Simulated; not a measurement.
# Si4B5F: from a guess to a relaxed structure

Where does this trial cell of Si4B5F go when cell and atoms are let free?

Method: DFT PBE, scalar-relativistic, plane waves, PAW.

## 1. The system as given

Symmetry: P4mm, No. 99, tetragonal system. Conventional cell: a = 4.745 Å, b = 4.745 Å, c = 5.112 Å, α = 90.00°, β = 90.00°, γ = 90.00°. Around Si (site symmetry m) lie 2 B at 1.74 Å and 2 Si at 1.82 Å. B (site symmetry m) has 2 B at 1.46 Å and 2 Si at 1.74 Å in its first shell of neighbours. Around B (site symmetry 4mm) lie 1 F at 1.34 Å. F (site symmetry 4mm) is surrounded by 1 B at 1.34 Å.

Structure file:

```
CELL_PARAMETERS angstrom
4.74458 0.00000 0.00000
0.00000 4.74458 0.00000
0.00000 0.00000 5.11230
ATOMIC_POSITIONS crystal
Si 0.69205 0.69205 0.46202
Si 0.30795 0.30795 0.46202
Si 0.30795 0.69205 0.46202
Si 0.69205 0.30795 0.46202
B 0.28199 0.50000 0.75124
B 0.71801 0.50000 0.75124
B 0.50000 0.28199 0.75124
B 0.50000 0.71801 0.75124
B 0.00000 0.00000 0.04428
F 0.00000 0.00000 0.78174
```

The cell is invented: random cell by space group and Wyckoff sites (P4mm, No. 99). Lengths come from tabulated atomic sizes and are only a guess.

## 2. A first look at the guess

input.yaml reads:

```yaml
crystal:
  lattice:
    - [4.74457738, 0.0, 0.0]
    - [0.0, 4.74457738, 0.0]
    - [0.0, 0.0, 5.11230438]
  atoms:
    - { symbol: Si, position: [0.69205043, 0.69205043, 0.46202347] }
    - { symbol: Si, position: [0.30794957, 0.30794957, 0.46202347] }
    - { symbol: Si, position: [0.30794957, 0.69205043, 0.46202347] }
    - { symbol: Si, position: [0.69205043, 0.30794957, 0.46202347] }
    - { symbol: B, position: [0.28199113, 0.5, 0.75124161] }
    - { symbol: B, position: [0.71800887, 0.5, 0.75124161] }
    - { symbol: B, position: [0.5, 0.28199113, 0.75124161] }
    - { symbol: B, position: [0.5, 0.71800887, 0.75124161] }
    - { symbol: B, position: [0.0, 0.0, 0.04428306] }
    - { symbol: F, position: [0.0, 0.0, 0.78174277] }
basis:
  ecutwfc: 420
kpoints:
  mp_grid: { grid: [4, 4, 4] }
hamiltonian:
  xc: pbe
scf:
  occupations: { method: gaussian, width: 0.1 }
  lower_state_search: "off"
output:
  forces: true
  stress: true
  eigenvalues: true
```

Launch:

```console
$ dft run input.yaml --threads 1 --pin off --max-ram 2560MiB --backend cpu --events-out ev --progress --plain --runs-dir out
```

Log, cut to the lines that bear on the results:

```text
[...]
SCF converged after 9 iterations
Free energy (F): -4099.956119 eV
[...]
E sigma→0 (E₀):  -4099.947115 eV
Entropy (-TS):   -0.018009 eV (-1.801 meV/atom)
Fermi energy:    7.699696 eV
[...]
--- Forces (eV/Å), atoms counted from 1 ---
  atom   1  Si    16.10380342    16.10380342    -8.26487855
  atom   2  Si   -16.10380342   -16.10380342    -8.26487855
  atom   3  Si   -16.10380342    16.10380342    -8.26487855
  atom   4  Si    16.10380342   -16.10380342    -8.26487855
  atom   5  B     -8.99627896     0.00000000     7.72846475
  atom   6  B      8.99627896     0.00000000     7.72846475
  atom   7  B      0.00000000    -8.99627896     7.72846475
  atom   8  B      0.00000000     8.99627896     7.72846475
[...]
--- Stress (GPa, compression-positive) ---
      101.292966       0.000000      -0.000000
        0.000000     101.292966       0.000000
       -0.000000       0.000000      60.656710
  P = ⅓ Tr σ = 87.7475 GPa (877.475 kbar)
--- Band table (eV; the first three rows and the last of 18) ---
[...]
```

Wall time 5.1 s (1 thread of INTEL XEON PLATINUM 8581C at 2.10GHz (Emerald Rapids), shared host); peak memory 0.39 GiB.

The probe gives pressure 87.7 GPa, largest force 24.23 eV/Å, gap on this mesh none (metal). A guess like this is first relaxed loosely on the coarse mesh.

## 3. Spin check on a coarse mesh

input.yaml, as its differences from that of step 2:

```diff
@@ -15,3 +15,3 @@
     - { symbol: B, position: [0.0, 0.0, 0.04428306] }
-    - { symbol: F, position: [0.0, 0.0, 0.78174277] }
+    - { symbol: F, position: [0.0, 0.0, 0.78174277], spin: 1.0 }
 basis:
@@ -29 +29,4 @@
   eigenvalues: true
+  populations: true
+magnetization:
+  spin_polarized: true
```

Launch:

```console
$ dft run input.yaml --threads 1 --pin off --max-ram 2560MiB --backend cpu --events-out ev --progress --plain --runs-dir out
```

Log, cut to the lines that bear on the results:

```text
[...]
SCF converged after 17 iterations
Magnetization: 0.0000 μB (19.0000 up, 19.0000 down)
Absolute magnetization: 0.0001 μB (∫|ρ↑−ρ↓|, with the PAW one-centre terms)
Spin contamination: 0.0000 ħ² per cell (⟨S²⟩ above its minimum at these occupations)
[...]
Free energy (F): -4099.956119 eV
[...]
E sigma→0 (E₀):  -4099.947115 eV
Entropy (-TS):   -0.018009 eV (-1.801 meV/atom)
Fermi energy:    7.699712 eV
[...]
--- Löwdin populations: 10 sites ---
  site symbol       q [e]    m [muB]
     0     Si      3.4254     0.0000
     1     Si      3.4254     0.0000
     2     Si      3.4254     0.0000
     3     Si      3.4254     0.0000
     4      B      3.3480     0.0000
     5      B      3.3480     0.0000
     6      B      3.3480     0.0000
     7      B      3.3480     0.0000
     8      B      2.8810     0.0000
     9      F      7.1956     0.0000
  spilling = 0.021837 (of n_electrons = 38.000000)
```

Wall time 16 s (1 thread of INTEL XEON PLATINUM 8581C at 2.10GHz (Emerald Rapids), shared host); peak memory 0.44 GiB.

Per atom:

| atom | Löwdin electrons |
| --- | --- |
| Si1 | 3.43 |
| Si2 | 3.43 |
| Si3 | 3.43 |
| Si4 | 3.43 |
| B5 | 3.35 |
| B6 | 3.35 |
| B7 | 3.35 |
| B8 | 3.35 |
| B9 | 2.88 |
| F10 | 7.20 |

The Löwdin counts miss 0.83 of the 38 electrons, which the atomic orbitals do not span, so they are no charges.

The same cell is solved with trial moments on F. The largest site moment that stays is 0.00 μB and the cell's total 0.00 μB. The workflow keeps spin only above 0.25 μB on a site, so the next run goes without spin.

(Continued in part 2 of 4.)
